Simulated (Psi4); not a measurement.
# TPSSh/def2-SVP run of Si2H2OF2 (SMILES F[Si]1(F)O[SiH2]1)

Aim: the vertical singlet–triplet gap of Si2H2OF2 at TPSSh/def2-SVP, from 2 runs. Input form: a Python script.

The calculation is run with Psi4 1.11.

**1. The system as given**

The species is Si2H2OF2 (7 atoms), meant as a singlet with charge 0. As SMILES, `F[Si]1(F)O[SiH2]1`. Geometry: relaxed at PBE0-D4/def2-TZVP.

Bond lengths: F1–Si2 1.578 Å, Si2–F3 1.578 Å, Si2–O4 1.648 Å, Si2–Si5 2.174 Å, O4–Si5 1.718 Å, Si5–H6 1.482 Å, Si5–H7 1.482 Å. Some angles: F1–Si2–F3 105.1°, F1–Si2–O4 114.7°, F1–Si2–Si5 127.3°, F3–Si2–O4 114.7°, F3–Si2–Si5 127.3°, O4–Si2–Si5 51.2°, Si2–O4–Si5 80.4°, Si2–Si5–O4 48.4°, Si2–Si5–H6 124.7°, Si2–Si5–H7 124.7°.

**2. Energy and forces at TPSSh/def2-SVP**

f2h2osi2.xyz reads:

```xyz
7
F2H2OSi2
F      0.424200    -1.612100     1.693800
Si     0.037900    -1.026000     0.280100
F     -0.194200    -2.288000    -0.639100
O      1.103500     0.077900    -0.322100
Si    -0.304800     1.058600    -0.232800
H     -0.202300     2.188800     0.720000
H     -0.802800     1.532800    -1.545500
```

calc.py reads:

```python
import psi4

psi4.set_memory(2200000000)
psi4.set_num_threads(1)
psi4.set_output_file('run.log', False)

with open('f2h2osi2.xyz') as f:
    atoms = ''.join(f.readlines()[2:])
mol = psi4.geometry('0 1\n' + atoms + 'symmetry c1')

psi4.set_options(dict(puream=True, e_convergence=1e-09, d_convergence=1e-08, scf_type='pk', dft_radial_points=99, dft_spherical_points=590))

E, wfn = psi4.gradient('tpssh/def2-SVP', molecule=mol, return_wfn=True)
psi4.oeprop(wfn, 'QUADRUPOLE', 'MAYER_INDICES', 'LOWDIN_CHARGES')
print('gradient / Eh bohr^-1')
print(E.np.round(6))
print(f'energy = {wfn.energy():.10f} Eh')
for k, v in sorted(psi4.core.scalar_variables().items()):
    print(f'{k:45s} {v:18.10f}')
```

Started as:

```sh
python calc.py
```

run.log:

```text
[...]
  Running in c1 symmetry.
[...]
  Nuclear repulsion =  309.676526440965517
[...]
  Multiplicity = 1
[...]
  Nalpha       = 28
  Nbeta        = 28
[...]
    Number of basis functions: 88
[...]
   @RKS iter   1:  -854.62030453107593   -9.07517e-02   8.98137e-03 ADIIS/DIIS
[...]
   @RKS iter  12:  -854.85606210349272   -7.95808e-13   7.38360e-09 DIIS
[...]
    Orbital Energies [Eh]
    ---------------------
    Doubly Occupied:
       1A    -66.079012     2A    -66.027095     3A    -24.620630
       4A    -24.620613     5A    -19.077200     6A     -5.311076
       7A     -5.267538     8A     -3.664000     9A     -3.663490
      10A     -3.661141    11A     -3.621174    12A     -3.618014
      13A     -3.616637    14A     -1.175865    15A     -1.154218
      16A     -0.979147    17A     -0.546711    18A     -0.533653
      19A     -0.484627    20A     -0.463466    21A     -0.450383
      22A     -0.420710    23A     -0.418501    24A     -0.411276
      25A     -0.393054    26A     -0.385708    27A     -0.321328
      28A     -0.257103
[...]
  @RKS Final Energy:  -854.85606210349272
   => Energetics <=
    Nuclear Repulsion Energy =            309.6765264409655174
    One-Electron Energy =               -1802.0345904494427032
    Two-Electron Energy =                 702.8149673382058609
    DFT Exchange-Correlation Energy =     -65.3129654332214216
    Empirical Dispersion Energy =           0.0000000000000000
    VV10 Nonlocal Energy =                  0.0000000000000000
    Total Energy =                       -854.8560621034927181
[...]
  -Total Gradient:
     Atom            X                  Y                   Z
    ------   -----------------  -----------------  -----------------
       1       -0.005760995685     0.009195879994    -0.022915568990
       2        0.012077392934    -0.013315744120     0.000687042129
       3        0.004235916243     0.020091672698     0.014801689151
       4       -0.024030248715    -0.003265387639     0.007316831725
       5        0.013035643112    -0.011833952811     0.000014106755
       6        0.000096279129    -0.000661749809    -0.000456348107
       7        0.000368238844    -0.000334384055     0.000582287889
[...]
 Multipole Moments:
 ------------------------------------------------------------------------------------
     Multipole            Electronic (a.u.)      Nuclear  (a.u.)        Total (a.u.)
 ------------------------------------------------------------------------------------
 L = 1.  Multiply by 2.5417464519 to convert [e a0] to [Debye]
 Dipole X            :          0.6019564           -1.1641693           -0.5622129
 Dipole Y            :         -6.5516092            7.1914608            0.6398515
 Dipole Z            :          1.7381473           -1.7743852           -0.0362379
 Magnitude           :                                                    0.8525295
 L = 2.  Multiply by 1.3450342976 to convert [e a0^2] to [Debye ang]
 Quadrupole XX       :        -77.1126338           46.5552146          -30.5574193
 Quadrupole XY       :         16.2999311          -17.5478090           -1.2478779
[...]
```

Standard output:

```text
gradient / Eh bohr^-1
[[-5.7610e-03  9.1960e-03 -2.2916e-02]
 [ 1.2077e-02 -1.3316e-02  6.8700e-04]
 [ 4.2360e-03  2.0092e-02  1.4802e-02]
 [-2.4030e-02 -3.2650e-03  7.3170e-03]
 [ 1.3036e-02 -1.1834e-02  1.4000e-05]
 [ 9.6000e-05 -6.6200e-04 -4.5600e-04]
 [ 3.6800e-04 -3.3400e-04  5.8200e-04]]
energy = -854.8560621035 Eh
CURRENT ENERGY                                   -854.8560621035
CURRENT REFERENCE ENERGY                         -854.8560621035
DD SOLVATION ENERGY                                 0.0000000000
DFT FUNCTIONAL TOTAL ENERGY                      -854.8560621035
DFT TOTAL ENERGY                                 -854.8560621035
DFT VV10 ENERGY                                     0.0000000000
DFT XC ENERGY                                     -65.3129654332
GRID ELECTRONS ALPHA                               27.9999962990
GRID ELECTRONS BETA                                27.9999962990
GRID ELECTRONS TOTAL                               55.9999925979
NUCLEAR REPULSION ENERGY                          309.6765264410
ONE-ELECTRON ENERGY                             -1802.0345904494
PCM POLARIZATION ENERGY                             0.0000000000
PE ENERGY                                           0.0000000000
SCF ITERATION ENERGY                             -854.8560621035
SCF ITERATIONS                                     12.0000000000
SCF TOTAL ENERGY                                 -854.8560621035
TWO-ELECTRON ENERGY                               702.8149673382
XC GRID RADIAL POINTS                              99.0000000000
XC GRID SPHERICAL POINTS                          590.0000000000
XC GRID TOTAL POINTS                           388336.0000000000
```

Wall time 26 s (1 thread of Intel Xeon 6975P-C (Granite Rapids), shared host); peak memory 1.3 GiB.

**3. The triplet: the energy at UTPSSh/def2-SVP**

f2h2osi2.py reads:

```python
import psi4

psi4.set_memory('2200 MB')
psi4.set_num_threads(1)
psi4.set_output_file('output.dat', False)

mol = psi4.geometry("""
0 3
F      0.424200    -1.612100     1.693800
Si     0.037900    -1.026000     0.280100
F     -0.194200    -2.288000    -0.639100
O      1.103500     0.077900    -0.322100
Si    -0.304800     1.058600    -0.232800
H     -0.202300     2.188800     0.720000
H     -0.802800     1.532800    -1.545500
symmetry c1
""")

psi4.set_options({
    'reference': 'uks',
    'puream': True,
    'e_convergence': 1e-09,
    'd_convergence': 1e-08,
    'scf_type': 'pk',
    'dft_radial_points': 99,
    'dft_spherical_points': 590,
    'maxiter': 100,
})

e_tot, wfn = psi4.energy('tpssh/def2-SVP', molecule=mol, return_wfn=True)
print(f'tpssh/def2-SVP energy: {e_tot:.10f} Eh')
```

Started as:

```sh
python f2h2osi2.py
```

output.dat:

```text
[...]
  Running in c1 symmetry.
[...]
  Nuclear repulsion =  309.676526440965517
[...]
  Multiplicity = 3
[...]
  Nalpha       = 29
  Nbeta        = 27
[...]
    Number of basis functions: 88
[...]
   @UKS iter   1:  -854.51625169473095    1.33011e-02   8.10060e-03 ADIIS/DIIS
[...]
   @UKS iter  14:  -854.71111488460974   -6.36646e-12   5.06142e-09 DIIS
[...]
   @S^2 Observed:                2.005194910E+00
[...]
    Orbital Energies [Eh]
    ---------------------
    Alpha Occupied:
       1A    -66.089038     2A    -66.022587     3A    -24.626285
       4A    -24.626265     5A    -19.143591     6A     -5.326038
       7A     -5.266374     8A     -3.678735     9A     -3.677395
      10A     -3.676789    11A     -3.620694    12A     -3.617945
      13A     -3.614313    14A     -1.183508    15A     -1.161713
      16A     -1.038844    17A     -0.578815    18A     -0.555332
      19A     -0.496633    20A     -0.493205    21A     -0.460448
      22A     -0.445733    23A     -0.434278    24A     -0.422586
      25A     -0.421502    26A     -0.399549    27A     -0.340402
      28A     -0.319335    29A     -0.122493
    Alpha Virtual:
[...]
  @UKS Final Energy:  -854.71111488460974
   => Energetics <=
    Nuclear Repulsion Energy =            309.6765264409655174
    One-Electron Energy =               -1801.1780420813511228
    Two-Electron Energy =                 702.0993672079931684
    DFT Exchange-Correlation Energy =     -65.3089664522173337
    Empirical Dispersion Energy =           0.0000000000000000
    VV10 Nonlocal Energy =                  0.0000000000000000
    Total Energy =                       -854.7111148846097421
  UHF NO Occupations:
  HONO-2 :   27  A 1.9986775
  HONO-1 :   28  A 1.0000000
[...]
 Multipole Moments:
 ------------------------------------------------------------------------------------
     Multipole            Electronic (a.u.)      Nuclear  (a.u.)        Total (a.u.)
 ------------------------------------------------------------------------------------
 L = 1.  Multiply by 2.5417464519 to convert [e a0] to [Debye]
 Dipole X            :          0.9824548           -1.1641693           -0.1817145
 Dipole Y            :         -6.8822017            7.1914608            0.3092590
 Dipole Z            :          1.7330685           -1.7743852           -0.0413167
 Magnitude           :                                                    0.3610656
[...]
```

On the terminal:

```text
tpssh/def2-SVP energy: -854.7111148846 Eh
```

Run time: 38 s. Hardware: 1 thread of Intel Xeon 6975P-C (Granite Rapids), shared host; peak memory 1.3 GiB.

**4. What came out**

Level: TPSSh/def2-SVP.

| quantity | value |
| --- | --- |
| singlet: total energy | -854.85606 Eh |
| singlet: dipole moment | 2.17 D |
| singlet: HOMO energy | -7.00 eV |
| singlet: LUMO energy | -1.63 eV |
| singlet: HOMO–LUMO gap | 5.36 eV |
| singlet: largest force on an atom | 1.304 eV/Å |
| triplet: total energy | -854.71111 Eh |
| triplet: dipole moment | 0.92 D |
| triplet: HOMO energy (highest over α and β) | -3.33 eV |
| triplet: ⟨S²⟩ | 2.005 |
| vertical energy of the triplet above the singlet | 3.944 eV |

At this shape the triplet lies 3.94 eV (381 kJ/mol) above the singlet. The largest force (singlet) is 1.30 eV/Å: the shape isn't a stationary point for this species at this level.
